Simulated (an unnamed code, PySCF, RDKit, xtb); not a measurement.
# C2HLiS: a search for the lowest isomer

Task: start from the formula C2HLiS, draw up candidate structures, narrow them down in stages, and characterise the one that lies lowest at 298.15 K.

Plan: many cheap relaxations first (GFN2-xTB), then density-functional screening, relaxation at r2SCAN-D4/def2-TZVP, vibrations and a final energy. The numbers are computed, not measured.

7 further runs of the same task are left out: 7 set aside as unsound or not needed.

### 1 Possible bonding patterns

All bonding patterns within simple valence rules are listed by program: one Lewis structure each, at most two rings and one unusual centre or charged pair. O–O, O–halogen and N–halogen bonds and N–N–N chains are not drawn. That gives 18 candidates.

c050 [Li][C]#CS; c078 [Li][S]C=[C]; c188 S[C]1=[C+][Li-]1; c260 [Li][S]C=[C] (triplet); c319 [Li][C]([CH])=S; c332 [Li][C]1=CS1; c471 [Li-]1[C]2=C[S@+]12; c489 S=[C]1[Li-][CH+]1; c515 [Li-]1[C+]2S[C@H]12; c525 [Li][C]#S#C; c632 [Li][CH]=C=S; c634 [Li][C]([CH])=S (triplet); c731 [Li][C]C=S; c811 [Li][C]C=S (triplet); c838 [Li][C](=[C])S; c924 [Li-]1[C+]=C[S]1; c965 [Li][C](=[C])S (triplet); c997 [Li][S]C#C.

Candidates are built by distance geometry, with a force field where one applies, in up to four conformers (letters a to d). 16 starts with atoms placed at random are added, to find patterns that the rules miss.

### 2 First filter: tight binding

All 34 starts are relaxed the same way. One of them, c654 (atoms placed at random), in full:

Input file start.xyz:

```xyz
5
c654
C     -0.822600    -1.032590    -0.745200
C     -0.790550     0.100720     0.095000
Li    -0.487160    -1.055820     1.472100
S      0.879550     1.533270     0.496970
H      1.230960     0.522640    -0.317280
```

Command:

```bash
$ xtb start.xyz --gfn 2 --opt
```

Standard output, cut to the lines that bear on the results:

```text
* xtb version 6.7.1
[...]
          :  # basis functions                  23          :
[...]
          :  # electrons                        16          :
[...]
          :  Hamiltonian                  GFN2-xTB          :
[...]
          :  net charge                          0          :
          :  unpaired electrons                  0          :
[...]
   *** convergence criteria satisfied after 14 iterations ***
[...]
   *** GEOMETRY OPTIMIZATION CONVERGED AFTER 25 ITERATIONS ***
[...]
   *** convergence criteria satisfied after 3 iterations ***
[...]
         ::                     SUMMARY                     ::
         :::::::::::::::::::::::::::::::::::::::::::::::::::::
         :: total energy              -8.211929609598 Eh    ::
         :: gradient norm              0.000693377407 Eh/a0 ::
         :: HOMO-LUMO gap              3.386762646532 eV    ::
         ::.................................................::
         :: SCC energy                -8.348671907571 Eh    ::
         :: -> isotropic ES            0.029956618489 Eh    ::
         :: -> anisotropic ES          0.007765580587 Eh    ::
         :: -> anisotropic XC         -0.000147845238 Eh    ::
         :: -> dispersion             -0.002441302885 Eh    ::
         :: repulsion energy           0.136742297973 Eh    ::
         :: add. restraining           0.000000000000 Eh    ::
         :: total charge               0.000000000000 e     ::
         :::::::::::::::::::::::::::::::::::::::::::::::::::::
[...]
         8        2.0000           -0.3301901              -8.9849 (HOMO)
         9                         -0.2057288              -5.5982 (LUMO)
[...]
     #   Z          covCN         q      C6AA      α(0)
     1   6          1.753    -0.302    40.658    10.312
     2   6          1.979     0.005    30.934     8.982
     3   3          0.790     0.417    42.978    20.796
     4  16          1.902    -0.270   152.692    20.798
     5   1          0.923     0.150     1.389     1.843
[...]
     #   Z sym  total        # sym  WBO       # sym  WBO       # sym  WBO
 ---------------------------------------------------------------------------
     1   6      3.728 --     2      2.768     3      0.796     4      0.143
     2   6      3.927 --     1      2.768     4      1.051     3      0.103
     3   3      0.939 --     1      0.796     2      0.103
     4  16      2.184 --     2      1.051     5      0.951     1      0.143
     5   1      0.977 --     4      0.951
 ---------------------------------------------------------------------------
[...]
molecular dipole:
                 x           y           z       tot (Debye)
 q only:       -0.763      -1.902       0.395
   full:       -1.079      -2.541       0.546       7.153
molecular quadrupole (traceless):
[...]
          | TOTAL ENERGY               -8.211929609598 Eh   |
          | GRADIENT NORM               0.000693377407 Eh/α |
          | HOMO-LUMO GAP               3.386762646532 eV   |
           -------------------------------------------------
[...]
```

### 3 The minima found

34 of the 34 relaxations converged; 25 ended on a minimum already found. 9 distinct structures remain:

```csv
label,start,SMILES after,spin,energy (kcal/mol),note
c997a,drawn and random,[CH][C]1[Li][S]1 ‡,singlet,0.0,bonds changed
c489a,drawn,[S][C]1[Li][CH]1 ‡,singlet,4.1,
c524,random and drawn,[Li][C]#CS,singlet,21.9,
c446,random and drawn,[Li]1[C]2[CH][S]12 ‡,singlet,23.8,
c260a,drawn,[Li]1[C][CH][S]1 ‡,triplet,62.9,bonds changed
c634a,drawn,[CH][C]1[Li][S]1 ‡,triplet,67.8,bonds changed
c648,random,[LiH]1[C]2[S][C]12 ‡,singlet,81.4,
c965a,drawn,[SH][C]1[Li][C]1 ‡,triplet,105.4,bonds changed
c525a,drawn,[Li][C]#S#C,singlet,127.4,
```

‡ marks the bonded skeleton alone, with all bonds drawn single: no Lewis structure was assigned that passes a check against the bond lengths.

GFN2-xTB has no spin polarisation, so it can't rank spin states and is rough for open shells.

### 4 Screening with a density functional

A choice of the minima (the low ones first, few conformers of a pattern, up to a cap) and the lowest that fell apart get a single point at r2SCAN-D4/def2-SVP on the tight-binding geometry, and one at HF/STO-3G for comparison. The lowest singlets are also tried as triplets at the same geometry (label ending in t). The first, c997a:

Input file input.yaml:

```yaml
crystal:
  periodic: [false, false, false]
  atoms:
    - {symbol: C, position_ang: [-1.331753, -2.155617, -0.897364]}
    - {symbol: C, position_ang: [-0.876432, -2.804084, -1.810435]}
    - {symbol: Li, position_ang: [-2.779653, -0.466562, -1.414070]}
    - {symbol: S, position_ang: [-1.936886, -1.284763, 0.413719]}
    - {symbol: H, position_ang: [-0.421975, -3.429419, -2.521645]}
basis:
  gaussian: {orbitals: def2-SVP}
magnetization: {spin_polarized: false, initial_magnetization: 0}
hamiltonian: {xc: {name: r2SCAN}, dispersion: d4}
scf: {lower_state_search: "off"}
```

Command:

```bash
$ dft run input.yaml --threads 2 --pin off --max-ram 4350MiB --events-out events.jsonl --progress --plain --runs-dir runs
```

Standard output, cut to the lines that bear on the results:

```text
Warning: RAYON_NUM_THREADS=2 ignored (pool sized by the plan → 2); use --threads N
Functional definition: r2SCAN
  name "r2SCAN"
[...]
715 factors; their error is unknown
[...]
mean field -13122.23002816 eV, -482.2330589678 hartree, gradient 3.1e-6 eV, S^2 0.000000; 0 other end points of the search recorded, 0 dependent functions left out
reference -13122.23006269 eV, -482.2330602370 hartree; 16, 16 occupied and 44, 44 virtual orbitals, 715 factors
Total energy: -13122.25121744 eV, -482.2338376595 hartree
Checks for a lower state left out: stability, starts, cluster_reference, orbital_swaps, neighbouring_geometries, increment
```

Wall time 0.88 s (2 threads of Arm Neoverse V2, shared host).

Relative energies in kcal/mol, each column from its lowest structure that stays in one piece:

```csv
label,SMILES,spin,GFN2-xTB,HF/STO-3G,r2SCAN-D4/def2-SVP
c489a,[S][C]1[Li][CH]1 ‡,singlet,4.1,23.8,0.0
c997a,[CH][C]1[Li][S]1 ‡,singlet,0.0,0.0,0.7
c524,[Li][C]#CS,singlet,21.9,32.4,31.9
c446,[Li]1[C]2[CH][S]12 ‡,singlet,23.8,32.7,34.8
c260a,[Li]1[C][CH][S]1 ‡,triplet,62.9,17.7,54.0
c489at,[S][C]1[Li][CH]1 ‡,triplet,–,–,63.5
c997at,[CH][C]1[Li][S]1 ‡,triplet,–,–,82.3
c524t,[Li][C]#CS,triplet,–,–,119.4
```

‡ marks the bonded skeleton alone, with all bonds drawn single: no Lewis structure was assigned that passes a check against the bond lengths.

### 5 Refinement at r2SCAN-D4/def2-TZVP

3 candidates are relaxed at r2SCAN-D4/def2-TZVP (chosen among the lowest in one piece). The first, c489a:

Input file input.yaml:

```yaml
crystal:
  periodic: [false, false, false]
  atoms:
    - {symbol: C, position_ang: [-1.795398, -1.579700, -0.974634]}
    - {symbol: C, position_ang: [-0.993336, -2.551077, -0.927863]}
    - {symbol: Li, position_ang: [-1.374839, -2.475243, -2.865290]}
    - {symbol: S, position_ang: [-2.822018, -0.395863, -1.332139]}
    - {symbol: H, position_ang: [-0.468270, -3.033782, -0.134806]}
basis:
  gaussian: {orbitals: def2-TZVP}
hamiltonian: {xc: r2scan, dispersion: d4}
scf: {lower_state_search: off}
relax: {f_tol: 0.003}
```

Command:

```bash
$ dft run input.yaml --threads 2 --pin off --max-ram 4350MiB --events-out events.jsonl --progress --plain --runs-dir runs
```

Standard output, cut to the lines that bear on the results:

```text
Warning: RAYON_NUM_THREADS=2 ignored (pool sized by the plan → 2); use --threads N
[...]
[... 2 set-up lines as earlier in the session ...]
[...]
794 factors; their error is unknown
[...]
mean field -13128.53751057 eV, -482.4648546710 hartree, gradient 8.8e-6 eV, S^2 0.000000; 0 other end points of the search recorded, 0 dependent functions left out
[...]
reference -13128.53752262 eV, -482.4648551141 hartree; 16, 16 occupied and 103, 103 virtual orbitals, 794 factors
relax step   1: F+E_penalty+E_count = -13128.55877498 eV  Δ(F+E_penalty+E_count) = +0.000e0 eV  max|allowed force component| = 3.094e-1 eV/Å  Δτ_max = 0.0000 Å  (18 SCF iters, accepted)
[...]
relax step   3: F+E_penalty+E_count = -13128.73296855 eV  Δ(F+E_penalty+E_count) = -1.292e-1 eV  max|allowed force component| = 5.176e-1 eV/Å  Δτ_max = 0.1958 Å  (28 SCF iters, accepted)
[...]
relax step  10: F+E_penalty+E_count = -13128.80816847 eV  Δ(F+E_penalty+E_count) = -2.865e-6 eV  max|allowed force component| = 1.280e-2 eV/Å  Δτ_max = 0.0027 Å  (23 SCF iters, accepted)
[...]
relax step  11: F+E_penalty+E_count = -13128.80818598 eV  Δ(F+E_penalty+E_count) = -1.751e-5 eV  max|allowed force component| = 3.136e-4 eV/Å  Δτ_max = 0.0014 Å  (24 SCF iters, accepted)
Total energy: -13128.80819760 eV, -482.4748022361 hartree
Atom 0 at    -1.764696    -1.606425    -0.918850 Å, force    -0.000048     0.000314    -0.000096 eV/Å
Atom 1 at    -0.972072    -2.530874    -0.697329 Å, force    -0.000029    -0.000153    -0.000034 eV/Å
Atom 2 at    -1.607224    -2.179349    -2.813966 Å, force     0.000032    -0.000005     0.000012 eV/Å
Atom 3 at    -2.767635    -0.529013    -1.659737 Å, force     0.000177    -0.000310     0.000183 eV/Å
Atom 4 at    -0.342234    -3.190004    -0.144850 Å, force    -0.000132     0.000154    -0.000065 eV/Å
Dipole moment:     0.414426    -0.680576    -0.866330 e Å
Checks for a lower state left out: stability, starts, cluster_reference, orbital_swaps, neighbouring_geometries, increment
```

It took 19 s on 2 threads of Arm Neoverse V2, shared host.

Energy change by step (eV): 0.0000, -0.0450, -0.1742, -0.1967, -0.0419, -0.2421, -0.2472, -0.2491, -0.2494, -0.2494, -0.2494.

After the run. Bond lengths: C1–C2 1.238 Å, C1–Li3 1.986 Å, C1–S4 1.648 Å, Li3–S4 2.324 Å, C2–H5 1.066 Å. Angles: C2–C1–Li3 84.5°, C2–C1–S4 163.4°, Li3–C1–S4 78.9°, C1–Li3–S4 44.1°, C1–S4–Li3 57.0°, C1–C2–H5 158.9°.

### 6 The relaxed candidates

| label | spin | r2SCAN-D4/def2-SVP (kcal/mol) | r2SCAN-D4/def2-TZVP, relaxed (kcal/mol) | time | note |
| --- | --- | --- | --- | --- | --- |
| c997a | singlet | 0.7 | 0.0 | 24 s | same minimum as c489a |
| c489a | singlet | 0.0 | 0.0 | 19 s | rearranged to [CH]1[Li]2[S][C]12 ‡ |
| c524 | singlet | 31.9 | 34.4 | 12 s |  |

‡ marks the bonded skeleton alone, with all bonds drawn single: no Lewis structure was assigned that passes a check against the bond lengths.

c997a: Bond lengths: C1–C2 1.238 Å, C1–Li3 1.986 Å, C1–S4 1.648 Å, Li3–S4 2.324 Å, C2–H5 1.066 Å. Angles: C2–C1–Li3 84.5°, C2–C1–S4 163.4°, Li3–C1–S4 78.9°, C1–Li3–S4 44.1°, C1–S4–Li3 57.0°, C1–C2–H5 158.9°.

c489a: Bond lengths: C1–C2 1.238 Å, C1–Li3 1.986 Å, C1–S4 1.648 Å, Li3–S4 2.324 Å, C2–H5 1.066 Å. Angles: C2–C1–Li3 84.5°, C2–C1–S4 163.4°, Li3–C1–S4 78.9°, C1–Li3–S4 44.1°, C1–S4–Li3 57.0°, C1–C2–H5 158.9°.

c524: Bond lengths: C1–C2 1.233 Å, C2–Li3 1.891 Å, C1–S4 1.683 Å, S4–H5 1.350 Å. Angles: C1–C2–Li3 179.7°, C2–C1–S4 174.0°, C1–S4–H5 98.7°.

### 7 Vibrations and thermal terms

The lowest few in one piece go on as finalists. Harmonic vibrations at r2SCAN-D4/def2-TZVP test each finalist and give the zero-point energy and the thermal terms. The first, c489a:

Input file input.yaml:

```yaml
crystal:
  periodic: [false, false, false]
  atoms:
    - {symbol: C, position_ang: [-1.764696, -1.606425, -0.918850]}
    - {symbol: C, position_ang: [-0.972072, -2.530874, -0.697329]}
    - {symbol: Li, position_ang: [-1.607224, -2.179349, -2.813966]}
    - {symbol: S, position_ang: [-2.767635, -0.529013, -1.659737]}
    - {symbol: H, position_ang: [-0.342234, -3.190004, -0.144850]}
basis:
  gaussian: {orbitals: def2-TZVP}
hamiltonian: {xc: r2scan, dispersion: d4}
scf: {lower_state_search: off}
phonons: {}
```

Command:

```bash
$ dft run input.yaml --threads 2 --pin off --max-ram 4350MiB --events-out events.jsonl --progress --plain --runs-dir runs
```

Standard output, cut to the lines that bear on the results:

```text
Warning: RAYON_NUM_THREADS=2 ignored (pool sized by the plan → 2); use --threads N
[... 2 set-up lines as earlier in the session ...]
[...]
794 factors; their error is unknown
[...]
mean field -13128.78710508 eV, -482.4740271002 hartree, gradient 5.0e-6 eV, S^2 0.000000; 0 other end points of the search recorded, 0 dependent functions left out
[...]
reference -13128.78711671 eV, -482.4740275275 hartree; 16, 16 occupied and 103, 103 virtual orbitals, 794 factors
[...]
794 factors; their error is unknown
mean field -13128.78695955 eV, -482.4740217520 hartree, gradient 3.5e-6 eV, S^2 0.000000; 0 other end points of the search recorded, 0 dependent functions left out
[...]
reference -13128.78697118 eV, -482.4740221793 hartree; 16, 16 occupied and 103, 103 virtual orbitals, 794 factors
[...]
794 factors; their error is unknown
[...]
reference -13128.78708181 eV, -482.4740262449 hartree; 16, 16 occupied and 103, 103 virtual orbitals, 794 factors
Total energy: -13128.80822897 eV, -482.4748033888 hartree
Atom 0 at    -1.764696    -1.606425    -0.918850 Å, force     0.000101     0.000172     0.000086 eV/Å
Atom 1 at    -0.972072    -2.530874    -0.697329 Å, force    -0.000554     0.000354    -0.000694 eV/Å
Atom 2 at    -1.607224    -2.179349    -2.813966 Å, force     0.000234    -0.000195     0.000294 eV/Å
Atom 3 at    -2.767635    -0.529013    -1.659737 Å, force     0.000288    -0.000420     0.000320 eV/Å
Atom 4 at    -0.342234    -3.190004    -0.144850 Å, force    -0.000069     0.000089    -0.000007 eV/Å
Dipole moment:     0.414425    -0.680574    -0.866331 e Å
Vibrations: 252.63 376.19 426.33 432.59 571.76 663.80 795.88 1974.17 3423.75 cm⁻¹, zero-point energy 0.552789 eV
Checks for a lower state left out: stability, starts, cluster_reference, orbital_swaps, neighbouring_geometries, increment
```

It took 47 s on 2 threads of Arm Neoverse V2, shared host.

### 8 Zero-point energy and free-energy terms

At 298.15 K and 1 atm, ideal gas, rigid rotor and harmonic oscillator:

| label | SMILES | spin | point group | lowest mode (cm⁻¹) | zero-point (kcal/mol) | G − E (kcal/mol) |
| --- | --- | --- | --- | --- | --- | --- |
| c489a | [CH]1[Li]2[S][C]12 ‡ | singlet | Cs | 253 | 12.7 | -4.0 |
| c524 | [Li][C]#CS | singlet | Cs | 107 | 11.3 | -5.8 |

‡ marks the bonded skeleton alone, with all bonds drawn single: no Lewis structure was assigned that passes a check against the bond lengths.

### 9 The final energy

Each finalist gets a single point at CCSD(T)/def2-TZVPP.

c489a, CCSD(T)/def2-TZVPP:

Changes to input.yaml since step 7:

```diff
@@ -9,5 +9,6 @@
 basis:
-  gaussian: {orbitals: def2-TZVP}
-hamiltonian: {xc: r2scan, dispersion: d4}
-scf: {lower_state_search: off}
-phonons: {}
+  gaussian:
+    orbitals: def2-TZVPP
+correlation:
+  method: ccsd_t
+  frozen_orbitals: {Li: 0, H: 0, C: 1, S: 5}
```

Command:

```bash
$ dft run input.yaml --threads 2 --pin off --max-ram 4350MiB --events-out events.jsonl --progress --plain --runs-dir runs
```

Standard output, cut to the lines that bear on the results:

```text
Warning: RAYON_NUM_THREADS=2 ignored (pool sized by the plan → 2); use --threads N
Functional definition: HF
  name "HF"
[...]
850 factors; integrals over basis functions are off by at most 6.1e-4 eV
[...]
mean field -13097.34316732 eV, -481.3184837009 hartree, gradient 3.2e-6 eV, S^2 0.000000; 0 other end points of the search recorded, 0 dependent functions left out
7 core orbitals not correlated: weight in the atoms' cores, before any rotation towards them, 1.000 or more for the frozen orbitals, at most 0.000 for the correlated occupied ones
reference -13097.34316732 eV, -481.3184837009 hartree; 9, 9 occupied and 121, 121 virtual orbitals, 850 factors
second order -14.20056703 eV of doubles, -0.00000000 eV of singles
cycle   1  -14.20319218 eV  change   -2.6e-3 eV  update   1.0e-1
[...]
cycle  10  -14.71595005 eV  change    2.1e-5 eV  update   1.3e-5
perturbative correction -0.80774890 eV, -0.0296842246 hartree
Total energy: -13112.86686627 eV, -481.8889691150 hartree
```

Run time: 9.6 s. Hardware: 2 threads of Arm Neoverse V2, shared host; peak memory 0.74 GiB.

### 10 c524 at CCSD(T)/def2-TZVPP

Input file input.yaml:

```yaml
crystal:
  periodic: [false, false, false]
  atoms:
    - {symbol: C, position_ang: [0.012119, -0.128035, 0.147412]}
    - {symbol: C, position_ang: [-0.234267, 0.684047, 1.041501]}
    - {symbol: Li, position_ang: [-0.604562, 1.936752, 2.409060]}
    - {symbol: S, position_ang: [0.221798, -1.337452, -1.003904]}
    - {symbol: H, position_ang: [1.217203, -0.769322, -1.716678]}
basis:
  gaussian:
    orbitals: def2-TZVPP
correlation:
  method: ccsd_t
  frozen_orbitals: {Li: 0, H: 0, C: 1, S: 5}
```

Command:

```bash
$ dft run input.yaml --threads 2 --pin off --max-ram 4350MiB --events-out events.jsonl --progress --plain --runs-dir runs
```

Standard output, cut to the lines that bear on the results:

```text
Warning: RAYON_NUM_THREADS=2 ignored (pool sized by the plan → 2); use --threads N
[... 2 set-up lines as earlier in the session ...]
[...]
855 factors; integrals over basis functions are off by at most 7.9e-4 eV
[...]
mean field -13096.14470265 eV, -481.2744409366 hartree, gradient 5.1e-6 eV, S^2 0.000000; 0 other end points of the search recorded, 0 dependent functions left out
7 core orbitals not correlated: weight in the atoms' cores, before any rotation towards them, 1.000 or more for the frozen orbitals, at most 0.000 for the correlated occupied ones
reference -13096.14470265 eV, -481.2744409366 hartree; 9, 9 occupied and 121, 121 virtual orbitals, 855 factors
second order -13.98673886 eV of doubles, -0.00000000 eV of singles
cycle   1  -14.09893366 eV  change   -1.1e-1 eV  update   9.9e-2
[...]
cycle  10  -14.62549249 eV  change    1.0e-5 eV  update   1.9e-5
perturbative correction -0.77391061 eV, -0.0284406902 hartree
Total energy: -13111.54410575 eV, -481.8403585623 hartree
```

Run time: 9.6 s. Hardware: 2 threads of Arm Neoverse V2, shared host; peak memory 0.74 GiB.

### 11 Putting it together

Energies in kcal/mol from c489a; G adds the thermal terms to the CCSD(T)/def2-TZVPP energy.

| label | SMILES | spin | r2SCAN-D4/def2-TZVP | HF/def2-TZVPP | MP2/def2-TZVPP | CCSD(T)/def2-TZVPP | G | share at equilibrium | T1 |
| --- | --- | --- | --- | --- | --- | --- | --- | --- | --- |
| c489a | [CH]1[Li]2[S][C]12 ‡ | singlet | 0.0 | 0.0 | 0.0 | 0.0 | 0.0 | 100.0 % | 0.014 |
| c524 | [Li][C]#CS | singlet | 34.4 | 27.6 | 32.6 | 30.5 | 28.6 | < 0.1 % | 0.014 |

‡ marks the bonded skeleton alone, with all bonds drawn single: no Lewis structure was assigned that passes a check against the bond lengths.

Lowest found: c489a, `[CH]1[Li]2[S][C]12` ‡, a singlet of point group Cs. Bond lengths: C1–C2 1.238 Å, C1–Li3 1.986 Å, C1–S4 1.648 Å, Li3–S4 2.324 Å, C2–H5 1.066 Å. Angles: C2–C1–Li3 84.5°, C2–C1–S4 163.4°, Li3–C1–S4 78.9°, C1–Li3–S4 44.1°, C1–S4–Li3 57.0°, C1–C2–H5 158.9°.

```xyz
5

C    -1.7647   -1.6064   -0.9188
C    -0.9721   -2.5309   -0.6973
Li   -1.6072   -2.1793   -2.8140
S    -2.7676   -0.5290   -1.6597
H    -0.3422   -3.1900   -0.1449
```

‡ marks the bonded skeleton alone, with all bonds drawn single: no Lewis structure was assigned that passes a check against the bond lengths.

### 12 Density, orbitals and dipole (PBE0/def2-TZVPD)

Input file input.yaml:

```yaml
crystal:
  periodic: [false, false, false]
  atoms:
    - {symbol: C, position_ang: [-1.764696, -1.606425, -0.918850]}
    - {symbol: C, position_ang: [-0.972072, -2.530874, -0.697329]}
    - {symbol: Li, position_ang: [-1.607224, -2.179349, -2.813966]}
    - {symbol: S, position_ang: [-2.767635, -0.529013, -1.659737]}
    - {symbol: H, position_ang: [-0.342234, -3.190004, -0.144850]}
basis:
  gaussian:
    orbitals: def2-TZVPD
hamiltonian:
  xc: pbe0
output:
  forces: true
  orbitals: {seedname: orbitals}
```

Command:

```bash
$ dft run input.yaml --threads 2 --pin off --max-ram 4350MiB --events-out events.jsonl --progress --plain --runs-dir runs
```

Standard output, cut to the lines that bear on the results:

```text
Warning: RAYON_NUM_THREADS=2 ignored (pool sized by the plan → 2); use --threads N
Functional definition: PBE0
  name "PBE0"
[...]
879 factors; their error is unknown
[...]
mean field -13123.96938749 eV, -482.2969792444 hartree, gradient 3.5e-5 eV, S^2 0.000000; 0 other end points of the search recorded, 0 dependent functions left out
[...]
reference -13123.96943295 eV, -482.2969809151 hartree; 16, 16 occupied and 130, 130 virtual orbitals, 879 factors
Total energy: -13123.96943295 eV, -482.2969809151 hartree
Atom 0 at    -1.764696    -1.606425    -0.918850 Å, force     0.306743    -0.370643     0.020071 eV/Å
Atom 1 at    -0.972072    -2.530874    -0.697329 Å, force    -0.307580     0.380047     0.021260 eV/Å
Atom 2 at    -1.607224    -2.179349    -2.813966 Å, force    -0.025683     0.038168     0.033561 eV/Å
Atom 3 at    -2.767635    -0.529013    -1.659737 Å, force    -0.006305    -0.000291    -0.039173 eV/Å
Atom 4 at    -0.342234    -3.190004    -0.144850 Å, force     0.032825    -0.047280    -0.035719 eV/Å
Dipole moment:     0.427410    -0.685687    -0.812739 e Å
```

Wall time 2.4 s (2 threads of Arm Neoverse V2, shared host).

[end of part 1 of 2]
